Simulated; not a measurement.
# Be3As2: properties of a relaxed candidate, part 2 of 3

This session takes a relaxed cell of Be3As2 and sets out to compute bands, density of states and charges, tighten the relaxation, compute its phonons and repeat the electronic structure at other levels of theory.

DFT PBE, scalar-relativistic, plane waves, PAW.

### Step 5. Relaxing to 0.001 eV/Å, on the response runs' mesh and smearing

Contents of input.yaml:

```yaml
crystal:
  lattice:
    - [3.6280632369, 0.0, 0.0]
    - [-1.8140316185, 3.1419949297, 0.0]
    - [0.0, 0.0, 6.0149915829]
  atoms:
    - { symbol: Be, position: [0.6666666667, 0.3333333333, 0.8915365635] }
    - { symbol: Be, position: [0.0, 0.0, 0.5] }
    - { symbol: Be, position: [0.3333333333, 0.6666666667, 0.1084634365] }
    - { symbol: As, position: [0.3333333333, 0.6666666667, 0.7321498414] }
    - { symbol: As, position: [0.6666666667, 0.3333333333, 0.2678501586] }
basis:
  ecutwfc: 420
kpoints:
  mp_grid: { grid: [12, 12, 6] }
hamiltonian:
  xc: pbe
scf:
  occupations: { method: fermi_dirac, width: 0.15 }
output:
  forces: true
  stress: true
  eigenvalues: true
relax:
  adjacent_minimum: "off"
  f_tol: 0.001
  max_steps: 60
  cell: { stress_tol: 0.01 }
```

Run with:

```console
$ dft run input.yaml --threads 1 --pin off --max-ram 2048MiB --backend cpu --events-out ev --progress --plain --runs-dir out
```

The log of the run:

```text
Warning: RAYON_NUM_THREADS=1 ignored (pool sized by the plan → 1); use --threads N
Engine: dft, aarch64-unknown-linux-gnu
Pseudopotentials: kind: paw
Pseudopotential: Be, paw, valence charge 2, recommended cutoff 420 eV (normal), Be.paw
Pseudopotential: As, paw, valence charge 15, recommended cutoff 420 eV (normal), As.paw
Functional definition: PBE
  parameter kappa = 0.804
  parameter beta = 0.06672455060314922
  exchange = pbe_x(kappa = kappa, mu = beta*pi^2/3)
  correlation = pbe_c(beta = beta)
Crystal: 5 atoms, lattice volume = 68.567 Å³
Basis set: ecut = 420 eV, 1317 PW (Γ), exchange–correlation on 50×50×90 points (8 copies of the dense FFT grid, shifted against one another)
Bands: 23, of which v1, the nominal top of the filled ones, is band 18 counted from 1 (17 counted from 0)
Symmetry: 12 space group operations
Space group: P-3m1 (ITA 164), of the structure as read, at distance tolerance 4.1e-5 Å
k-points: 100 of 864
Non-local potential: Be, projectors of the file, l = 0: 2, l = 1: 2, l = 2: 1
Non-local potential: As, projectors of the file, l = 0: 2, l = 1: 2, l = 2: 3, l = 3: 1
PAW form: soft (Blöchl's): semilocal exchange-correlation on the pseudo side does not see the compensation charge
PAW one-centre angular grid: Be, 110 points (default); XC on 64 Gauss nodes
PAW one-centre angular grid: As, 590 points (default); XC on 64 Gauss nodes
Initial density: superposition of atomic densities (neutral atoms: chi_scale 0, normalization atom), corrected by the library's trained network
Initial wavefunctions: pseudopotential atomic-orbital guess
Functional: x = pbe(κ = 0.804, μ = 0.2195149727645171), c = pbe(β = 0.06672455060314922)
SCF iter   1: F=—  HF=-9990.308680 eV  |F-HF|=—  |Δ(HF+E_count)|=         —  Δρ=1.33e-3  dr2=1.28e-3  ethr=1.77e-3  ⟨swp⟩=5.5  Hψ=10472  notcnv=0
preconditioner: auto → Kerker (q_TF=auto, 2.451 Å⁻¹)  [metal: Δε(μ)=0.066 eV  Ē_g=8.957 eV  σ=0.150 eV  W_gap=0.11  n_scr=22 (ndim 8)  ℏωp=17.9 eV  f_vac=0.000  D(μ)=0.53/eV (n_scr^D=2)]
SCF iter   2: F=—  HF=-9990.308349 eV  |F-HF|=—  |Δ(HF+E_count)|=   3.32e-4  Δρ=9.17e-4  dr2=6.58e-4  ethr=3.56e-6  ⟨swp⟩=2.0  Hψ=4880  notcnv=0
SCF iter   3: F=—  HF=-9990.308474 eV  |F-HF|=—  |Δ(HF+E_count)|=   1.25e-4  Δρ=5.09e-4  dr2=2.12e-4  ethr=1.83e-6  ⟨swp⟩=2.9  Hψ=4113  notcnv=0
SCF iter   4: F=—  HF=-9990.308567 eV  |F-HF|=—  |Δ(HF+E_count)|=   9.35e-5  Δρ=1.43e-4  dr2=1.96e-5  ethr=5.89e-7  ⟨swp⟩=2.0  Hψ=3104  notcnv=0
SCF iter   5: F=—  HF=-9990.308533 eV  |F-HF|=—  |Δ(HF+E_count)|=   3.40e-5  Δρ=5.69e-5  dr2=2.76e-6  ethr=5.44e-8  ⟨swp⟩=2.0  Hψ=4101  notcnv=0
SCF iter   6: F=—  HF=-9990.308533 eV  |F-HF|=—  |Δ(HF+E_count)|=   1.39e-7  Δρ=8.12e-6  dr2=1.47e-7  ethr=7.68e-9  ⟨swp⟩=2.0  Hψ=4108  notcnv=0
SCF iter   7: F=-9990.308533 eV  HF=-9990.308533 eV  |F-HF|=5.06e-8  |Δ(HF+E_count)|=   2.17e-8  Δρ=5.24e-6  dr2=3.96e-8  ethr=2.78e-10  ⟨swp⟩=4.0  Hψ=6788  notcnv=0
SCF 1 converged in 7 iterations: F = -9990.308533 eV  dr2 = 3.96e-8
relax step   1: F+E_penalty+E_count = -9990.30853324 eV  Δ(F+E_penalty+E_count) = +0.000e0 eV  max|allowed force component| = 4.024e-3 eV/Å  Δτ_max = 0.0000 Å  P = +0.036 GPa  Ω = 68.567 Å³  (7 SCF iters, dr2 threshold 1.00e-7 eV, accepted)
Crystal: 5 atoms, lattice volume = 68.574 Å³
Initial density: handed on by an earlier stage of this run
Initial wavefunctions: those handed on with the density
iter 1 solved again at ethr=6.21e-8 eV; its pass at ethr=3.10e-3 eV (dr2=2.24e-5 eV) is discarded
SCF iter   1: F=—  HF=-9990.308556 eV  |F-HF|=—  |Δ(HF+E_count)|=         —  Δρ=1.35e-4  dr2=2.17e-5  ethr=6.21e-8  ⟨swp⟩=2.0  Hψ=11873  notcnv=0
preconditioner: auto → Kerker (q_TF=auto, 2.450 Å⁻¹)  [metal: Δε(μ)=0.063 eV  Ē_g=8.958 eV  σ=0.150 eV  W_gap=0.10  n_scr=22 (ndim 8)  ℏωp=17.9 eV  f_vac=0.000  D(μ)=0.53/eV (n_scr^D=2)]
SCF iter   2: F=—  HF=-9990.308527 eV  |F-HF|=—  |Δ(HF+E_count)|=   2.91e-5  Δρ=7.88e-5  dr2=7.89e-6  ethr=6.02e-8  ⟨swp⟩=1.0  Hψ=2300  notcnv=0
SCF iter   3: F=—  HF=-9990.308524 eV  |F-HF|=—  |Δ(HF+E_count)|=   2.52e-6  Δρ=9.83e-6  dr2=8.88e-8  ethr=2.19e-8  ⟨swp⟩=2.0  Hψ=2681  notcnv=0
SCF iter   4: F=-9990.308524 eV  HF=-9990.308524 eV  |F-HF|=1.92e-8  |Δ(HF+E_count)|=   2.74e-8  Δρ=4.28e-6  dr2=1.65e-8  ethr=4.87e-11  ⟨swp⟩=4.6  Hψ=9019  notcnv=0
SCF 2 converged in 4 iterations: F = -9990.308524 eV  dr2 = 1.65e-8
relax step   2: F+E_penalty+E_count = -9990.30852432 eV  Δ(F+E_penalty+E_count) = +8.919e-6 eV  max|allowed force component| = 6.774e-3 eV/Å  Δτ_max = 0.0011 Å  P = +0.026 GPa  Ω = 68.574 Å³  energy of the carried Pulay correction = -1.049e-6 eV  (4 SCF iters, dr2 threshold 1.75e-8 eV, rejected (line search))
Crystal: 5 atoms, lattice volume = 68.583 Å³
iter 1 solved again at ethr=1.84e-8 eV; its pass at ethr=3.10e-3 eV (dr2=6.63e-6 eV) is discarded
SCF iter   1: F=—  HF=-9990.308578 eV  |F-HF|=—  |Δ(HF+E_count)|=         —  Δρ=7.52e-5  dr2=6.37e-6  ethr=1.84e-8  ⟨swp⟩=2.0  Hψ=11870  notcnv=0
preconditioner: auto → Kerker (q_TF=auto, 2.450 Å⁻¹)  [metal: Δε(μ)=0.065 eV  Ē_g=8.957 eV  σ=0.150 eV  W_gap=0.11  n_scr=22 (ndim 8)  ℏωp=17.9 eV  f_vac=0.000  D(μ)=0.53/eV (n_scr^D=2)]
SCF iter   2: F=—  HF=-9990.308552 eV  |F-HF|=—  |Δ(HF+E_count)|=   2.66e-5  Δρ=4.31e-5  dr2=2.21e-6  ethr=1.77e-8  ⟨swp⟩=1.0  Hψ=2302  notcnv=0
SCF iter   3: F=—  HF=-9990.308551 eV  |F-HF|=—  |Δ(HF+E_count)|=   9.27e-7  Δρ=6.52e-6  dr2=6.14e-8  ethr=6.14e-9  ⟨swp⟩=2.1  Hψ=2681  notcnv=0
SCF iter   4: F=—  HF=-9990.308551 eV  |F-HF|=—  |Δ(HF+E_count)|=   4.14e-8  Δρ=3.70e-6  dr2=1.11e-8  ethr=1.71e-10  ⟨swp⟩=2.0  Hψ=4105  notcnv=0
SCF iter   5: F=—  HF=-9990.308551 eV  |F-HF|=—  |Δ(HF+E_count)|=   2.54e-9  Δρ=9.95e-7  dr2=8.72e-10  ethr=3.08e-11  ⟨swp⟩=2.0  Hψ=2764  notcnv=0
SCF iter   6: F=—  HF=-9990.308551 eV  |F-HF|=—  |Δ(HF+E_count)|=  7.82e-11  Δρ=2.94e-7  dr2=1.19e-10  ethr=2.42e-12  ⟨swp⟩=2.4  Hψ=2942  notcnv=0
SCF iter   7: F=—  HF=-9990.308551 eV  |F-HF|=—  |Δ(HF+E_count)|=  2.55e-11  Δρ=7.93e-8  dr2=6.81e-12  ethr=1.00e-12  ⟨swp⟩=1.1  Hψ=2313  notcnv=0
SCF iter   8: F=-9990.308551 eV  HF=-9990.308551 eV  |F-HF|=3.64e-12  |Δ(HF+E_count)|=  1.82e-12  Δρ=1.55e-8  dr2=2.68e-13  ethr=1.00e-12  ⟨swp⟩=5.0  Hψ=7673  notcnv=0
SCF 3 converged in 8 iterations: F = -9990.308551 eV  dr2 = 2.68e-13
relax step   3: F+E_penalty+E_count = -9990.30855064 eV  Δ(F+E_penalty+E_count) = -1.741e-5 eV  max|allowed force component| = 1.712e-3 eV/Å  Δτ_max = 0.0005 Å  P = +0.016 GPa  Ω = 68.583 Å³  energy of the carried Pulay correction = -2.544e-6 eV  (8 SCF iters, accepted)
Crystal: 5 atoms, lattice volume = 68.599 Å³
iter 1 solved again at ethr=8.04e-10 eV; its pass at ethr=3.10e-3 eV (dr2=2.89e-7 eV) is discarded
SCF iter   1: F=—  HF=-9990.308575 eV  |F-HF|=—  |Δ(HF+E_count)|=         —  Δρ=1.84e-5  dr2=3.03e-7  ethr=8.04e-10  ⟨swp⟩=2.0  Hψ=11875  notcnv=0
preconditioner: auto → Kerker (q_TF=auto, 2.450 Å⁻¹)  [metal: Δε(μ)=0.065 eV  Ē_g=8.956 eV  σ=0.150 eV  W_gap=0.11  n_scr=22 (ndim 8)  ℏωp=17.9 eV  f_vac=0.000  D(μ)=0.53/eV (n_scr^D=2)]
SCF iter   2: F=—  HF=-9990.308549 eV  |F-HF|=—  |Δ(HF+E_count)|=   2.63e-5  Δρ=1.16e-5  dr2=1.29e-7  ethr=8.04e-10  ⟨swp⟩=2.0  Hψ=2686  notcnv=0
SCF iter   3: F=—  HF=-9990.308549 eV  |F-HF|=—  |Δ(HF+E_count)|=   2.68e-8  Δρ=2.05e-6  dr2=6.07e-9  ethr=3.60e-10  ⟨swp⟩=2.0  Hψ=2824  notcnv=0
SCF iter   4: F=—  HF=-9990.308549 eV  |F-HF|=—  |Δ(HF+E_count)|=  4.86e-10  Δρ=1.24e-6  dr2=2.28e-9  ethr=1.69e-11  ⟨swp⟩=2.1  Hψ=3711  notcnv=0
SCF iter   5: F=-9990.308549 eV  HF=-9990.308549 eV  |F-HF|=3.09e-11  |Δ(HF+E_count)|=  3.40e-10  Δρ=5.43e-7  dr2=3.54e-10  ethr=2.30e-12  ⟨swp⟩=2.0  Hψ=8447  notcnv=0
SCF 4 converged in 5 iterations: F = -9990.308549 eV  dr2 = 3.54e-10
relax step   4: F+E_penalty+E_count = -9990.30854894 eV  Δ(F+E_penalty+E_count) = +1.704e-6 eV  max|allowed force component| = 1.406e-3 eV/Å  Δτ_max = 0.0003 Å  P = -0.007 GPa  Ω = 68.599 Å³  energy of the carried Pulay correction = -5.090e-6 eV  (5 SCF iters, dr2 threshold 8.28e-10 eV, accepted)
Crystal: 5 atoms, lattice volume = 68.595 Å³
iter 1 solved again at ethr=3.83e-10 eV; its pass at ethr=3.10e-3 eV (dr2=1.38e-7 eV) is discarded
SCF iter   1: F=—  HF=-9990.308576 eV  |F-HF|=—  |Δ(HF+E_count)|=         —  Δρ=9.05e-6  dr2=1.67e-7  ethr=3.83e-10  ⟨swp⟩=2.1  Hψ=11613  notcnv=0
SCF iter   2: F=—  HF=-9990.308550 eV  |F-HF|=—  |Δ(HF+E_count)|=   2.63e-5  Δρ=4.75e-6  dr2=5.02e-8  ethr=3.83e-10  ⟨swp⟩=2.0  Hψ=3049  notcnv=0
SCF iter   3: F=—  HF=-9990.308550 eV  |F-HF|=—  |Δ(HF+E_count)|=   9.98e-9  Δρ=9.98e-7  dr2=1.82e-9  ethr=1.39e-10  ⟨swp⟩=2.0  Hψ=2689  notcnv=0
SCF iter   4: F=-9990.308550 eV  HF=-9990.308550 eV  |F-HF|=7.64e-11  |Δ(HF+E_count)|=  3.42e-10  Δρ=3.56e-7  dr2=9.41e-11  ethr=1.26e-12  ⟨swp⟩=4.0  Hψ=8075  notcnv=0
SCF 5 converged in 4 iterations: F = -9990.308550 eV  dr2 = 9.41e-11
relax step   5: F+E_penalty+E_count = -9990.30854981 eV  Δ(F+E_penalty+E_count) = -8.678e-7 eV  max|allowed force component| = 1.046e-4 eV/Å  Δτ_max = 0.0001 Å  P = -0.000 GPa  Ω = 68.595 Å³  energy of the carried Pulay correction = -4.463e-6 eV  (4 SCF iters, dr2 threshold 4.55e-10 eV, accepted)
Initial wavefunctions: pseudopotential atomic-orbital guess (no wavefunctions were taken with the density)
iter 1 solved again at ethr=2.48e-7 eV; its pass at ethr=3.10e-3 eV (dr2=8.93e-5 eV) is discarded
SCF iter   1: F=—  HF=-9990.308580 eV  |F-HF|=—  |Δ(HF+E_count)|=         —  Δρ=1.45e-6  dr2=1.31e-9  ethr=2.48e-7  ⟨swp⟩=2.6  Hψ=15721  notcnv=0
eigensolver tolerance schedule: the retry pair's looser diagonalisation over-reported the residual by 68389.42 of it (diagonalisation noise at an unbounded share of the residual, at the tolerance the schedule requests for it); recorded, not acted on — ethr = c·dr2/N_el stays at c = 1.0e-1
SCF iter   2: F=—  HF=-9990.308554 eV  |F-HF|=—  |Δ(HF+E_count)|=   2.67e-5  Δρ=4.32e-7  dr2=8.34e-11  ethr=3.63e-12  ⟨swp⟩=3.0  Hψ=4923  notcnv=0
SCF iter   3: F=—  HF=-9990.308554 eV  |F-HF|=—  |Δ(HF+E_count)|=  3.82e-11  Δρ=2.93e-7  dr2=3.98e-11  ethr=1.00e-12  ⟨swp⟩=1.0  Hψ=2300  notcnv=0
SCF iter   4: F=-9990.308554 eV  HF=-9990.308554 eV  |F-HF|=7.28e-12  |Δ(HF+E_count)|=  3.09e-11  Δρ=3.30e-8  dr2=8.27e-13  ethr=1.00e-12  ⟨swp⟩=4.2  Hψ=9644  notcnv=0
SCF 6 converged in 4 iterations: F = -9990.308554 eV  dr2 = 8.27e-13
relax step   6: F+E_penalty+E_count = -9990.30855369 eV  Δ(F+E_penalty+E_count) = -3.885e-6 eV  max|allowed force component| = 1.045e-4 eV/Å  Δτ_max = 0.0000 Å  P = -0.000 GPa  Ω = 68.595 Å³  stress off target by 2.41e-3 GPa  SCF on the basis re-selected at this cell (its energy is not comparable with the rows above)  (4 SCF iters)
basis re-selected at this cell: Δ(F+E_penalty+E_count) = -3.885e-6 eV, ΔP = +0.000 GPa vs the last step (what re-selecting the basis moved, of the pressure what is left beyond the Pulay correction that the steps carried, after the strain that the cell walked since its last selection, with what the two solves' SCF thresholds leave and, on support functions, any second-order correction that the steps lacked; it is no measure of the basis error at this ecutwfc). This SCF's stress stands 2.41e-3 GPa from its target on what of the cell is left free (relax.cell.stress_tol is 1.00e-2 GPa) and its largest allowed force component is 1.05e-4 eV/Å (relax.f_tol is 1.00e-3 eV/Å): within both
SCF converged after 4 iterations
Free energy (F): -9990.308554 eV
Harris-Foulkes:  -9990.308554 eV  (|F-HF|=7.28e-12)
Internal energy: -9990.268769 eV  (E = F + TS)
E sigma→0 (E₀):  -9990.288661 eV
Entropy (-TS):   -0.039785 eV (-7.957 meV/atom)
Fermi energy:    9.544596 eV
--- Per-component energies (eV) ---
  E_band       = -456.397113
  E_kinetic    = 265.079603
  E_local      = -3703.673475  (includes V_loc(G=0)·N_el)
  E_nonlocal   = -1327.558425
  E_hartree    = 2035.650292
  E_xc         = -216.691065
  E_vxc        = -219.866683  (∫ρ·V_xc dr)
  E_paw        = -3849.758385  (= ΣΔE_a)
  E_vpaw       = 458.321262  (= ΣTr[D̂ρ^β])
  E_aug_tail   = 0.000018  (compensation charges beyond the density's cutoff)
  E_ewald      = -3193.317332
  E_smearing   = -0.039785  (= −TS)
  E_closure    = 0.000000  (closes the sum)
  Σ components = -9990.308554   (vs F -9990.308554, Δ=0.00e0)
--- Forces (eV/Å), atoms counted from 1 ---
  atom   1  Be     0.00000000    -0.00000000     0.00010451
  atom   2  Be    -0.00000000     0.00000000     0.00000000
  atom   3  Be    -0.00000000     0.00000000    -0.00010451
  atom   4  As     0.00000000    -0.00000000     0.00008759
  atom   5  As    -0.00000000     0.00000000    -0.00008759
  max |Σ_I F_I| component: 3.82e-17 eV/Å
--- Stress (GPa, compression-positive) ---
        0.000639      -0.000000      -0.000000
       -0.000000       0.000639      -0.000000
       -0.000000      -0.000000      -0.002414
  P = ⅓ Tr σ = -0.0004 GPa (-0.004 kbar)
--- Band table (eV; the first three rows and the last of 100) ---
  k-point 0: bands = ["-25.8646", "-25.8630", "-25.8588", "-25.8588", "-25.8569", "-25.8569", "-25.8406", "-25.8406", "-25.8391", "-25.8391", "-4.1693", "-2.1568", "2.0417", "8.2762", "8.2762", "9.2548", "9.6211", "9.6211", "12.3563", "12.4473", "12.5869", "12.5869", "13.5306"]
  k-point 1: bands = ["-25.8645", "-25.8631", "-25.8587", "-25.8587", "-25.8570", "-25.8570", "-25.8407", "-25.8407", "-25.8390", "-25.8390", "-4.0827", "-2.3911", "2.4674", "8.3075", "8.3222", "8.3222", "9.6227", "9.6227", "12.2617", "12.2617", "12.3471", "13.3023", "13.5175"]
  k-point 2: bands = ["-25.8644", "-25.8632", "-25.8585", "-25.8585", "-25.8572", "-25.8572", "-25.8409", "-25.8409", "-25.8389", "-25.8389", "-3.8287", "-2.8920", "3.5363", "6.6542", "8.4255", "8.4255", "9.6155", "9.6155", "11.8040", "11.8040", "12.3329", "13.4784", "13.9415"]
  k-point 99: bands = ["-25.8619", "-25.8619", "-25.8595", "-25.8574", "-25.8573", "-25.8573", "-25.8383", "-25.8378", "-25.8378", "-25.8371", "-1.4773", "-1.4773", "3.3768", "3.3768", "3.9556", "4.0014", "7.6330", "7.6330", "11.3745", "11.7060", "11.7060", "12.5346", "16.6886"]
--- Relaxed structure (5 steps of the walk, 4 accepted, 1 SCFs on fresh bases) ---
  F+E_penalty+E_count = -9990.30855369 eV   max|allowed force component| = 1.045e-4 eV/Å   (the final SCF, on the basis selected at the relaxed cell)
  cell:  # Å, volume = 68.5948 Å³
    - [3.6295151265303183, 2.8879093550162877e-11, 5.004284630123331e-22]
    - [-1.8147575632901691, 3.1432523029807076, -5.004284630077406e-22]
    - [8.296638719684504e-22, -4.790066598002703e-22, 6.012610371918668]
  atoms:
    - { symbol: Be, position: [0.6666666666666666, 0.3333333333333333, 0.8915073225441016] }
    - { symbol: Be, position: [-2.2393167383164577e-35, 8.228460455756013e-36, 0.5] }
    - { symbol: Be, position: [0.3333333333333333, 0.6666666666666666, 0.10849267745589856] }
    - { symbol: As, position: [0.3333333333333333, 0.6666666666666666, 0.7320775921146057] }
    - { symbol: As, position: [0.6666666666666666, 0.3333333333333333, 0.26792240788539434] }
```

Run time: 52 s. Hardware: 1 thread of Arm Neoverse V1, shared host; peak memory 0.42 GiB.

Relaxation path:

```
step  E - E(step 1) (eV/cell)  largest force component (eV/Å)  pressure (GPa)  volume (Å³)
   1                   0.0000                          0.0040            0.04        68.57
   2                   0.0000                          0.0068            0.03        68.57
   3                   0.0000                          0.0017            0.02        68.58
   4                   0.0000                          0.0014           -0.01        68.60
   5                   0.0000                          0.0001            0.00        68.59
   6                   0.0000                          0.0001            0.00        68.59
```

Step 1 is the start. Step 6 repeats the geometry before it on a plane-wave basis chosen anew for that cell, so its energy need not be comparable with the rows above. Step 2 was tried and not accepted.

|  | before | after | change |
| --- | --- | --- | --- |
| a (Å) | 3.628 | 3.630 | 0.0 % |
| b (Å) | 3.628 | 3.630 | 0.0 % |
| c (Å) | 6.015 | 6.013 | 0.0 % |
| volume (Å³/atom) | 13.71 | 13.72 | 0.0 % |
| shortest distance (Å) | 2.264 | 2.263 | 0.0 % |
| space group (0.01 Å) | P-3m1 | P-3m1 | same |

Forces and stress were held to the start's 12 operations: a distortion of lower symmetry was not tested.

### Step 6. Variant: xc rpbe, dr2_threshold 1.0e-05

Contents of input.yaml:

```yaml
crystal:
  lattice:
    - [3.6295151265, 0.0, 0.0]
    - [-1.8147575633, 3.143252303, 0.0]
    - [0.0, 0.0, 6.0126103719]
  atoms:
    - { symbol: Be, position: [0.6666666667, 0.3333333333, 0.8915073225] }
    - { symbol: Be, position: [0.0, 0.0, 0.5] }
    - { symbol: Be, position: [0.3333333333, 0.6666666667, 0.1084926775] }
    - { symbol: As, position: [0.3333333333, 0.6666666667, 0.7320775921] }
    - { symbol: As, position: [0.6666666667, 0.3333333333, 0.2679224079] }
basis:
  ecutwfc: 420
kpoints:
  mp_grid: { grid: [12, 12, 6] }
hamiltonian:
  xc: rpbe
scf:
  occupations: { method: fermi_dirac, width: 0.15 }
  convergence: { dr2_threshold: 1.0e-05 }
output:
  forces: true
  eigenvalues: true
  stress: true
```

Run with:

```console
$ dft run input.yaml --threads 1 --pin off --max-ram 2048MiB --backend cpu --events-out ev --progress --plain --runs-dir out
```

The log of the run, cut to the lines that bear on the results:

```text
Warning: scf.convergence.dr2_threshold = 1e-5 eV is looser than this run's default, which is 1e-7 eV or tighter. The error in the forces grows as the threshold's square root, so leave the key out unless less accurate forces are enough
Warning: output.stress: scf.convergence.dr2_threshold = 1e-5 eV is looser than the 5e-10 eV advised for a printed stress (1e-10 eV for each atom of the cell: 5). What an SCF threshold leaves in a stress goes as its square root, and in the free energy as the threshold itself, and one [...]
Warning: RAYON_NUM_THREADS=1 ignored (pool sized by the plan → 1); use --threads N
[...]
Pseudopotentials: kind: paw
[...]
SCF converged after 6 iterations
Free energy (F): -10004.729745 eV
[...]
E sigma→0 (E₀):  -10004.709941 eV
Entropy (-TS):   -0.039607 eV (-7.921 meV/atom)
Fermi energy:    9.643378 eV
[...]
--- Forces (eV/Å), atoms counted from 1 ---
  atom   1  Be     0.00000000    -0.00000000    -0.01257513
  atom   2  Be    -0.00000000    -0.00000000    -0.00000000
  atom   3  Be    -0.00000000     0.00000000     0.01257513
  atom   4  As     0.00000000    -0.00000000    -0.04856860
  atom   5  As     0.00000000     0.00000000     0.04856860
[...]
--- Stress (GPa, compression-positive) ---
        1.957821      -0.000000       0.000000
       -0.000000       1.957821       0.000000
        0.000000       0.000000       2.022681
  P = ⅓ Tr σ = 1.9794 GPa (19.794 kbar)
--- Band table (eV; the first three rows and the last of 100) ---
[... band rows left out ...]
[...]
```

It took 8.9 s on 1 thread of Arm Neoverse V1, shared host; peak memory 0.4 GiB.

```
    run     ending   energy change  pressure (GPa)  gap (eV)  force (eV/Å)  cycles   time
 step 5  converged               -             0.0      0.00          0.00      32   52 s
variant  converged  not comparable             2.0      0.00          0.05       6  8.9 s
```

A change of functional puts the total energy on another scale; the pressure goes from 0.0 to 2.0 GPa and the largest force goes from 0.00 to 0.05 eV/Å. At this fixed cell a higher pressure means that this functional prefers a larger volume than the reference.

[end of part 2 of 3]
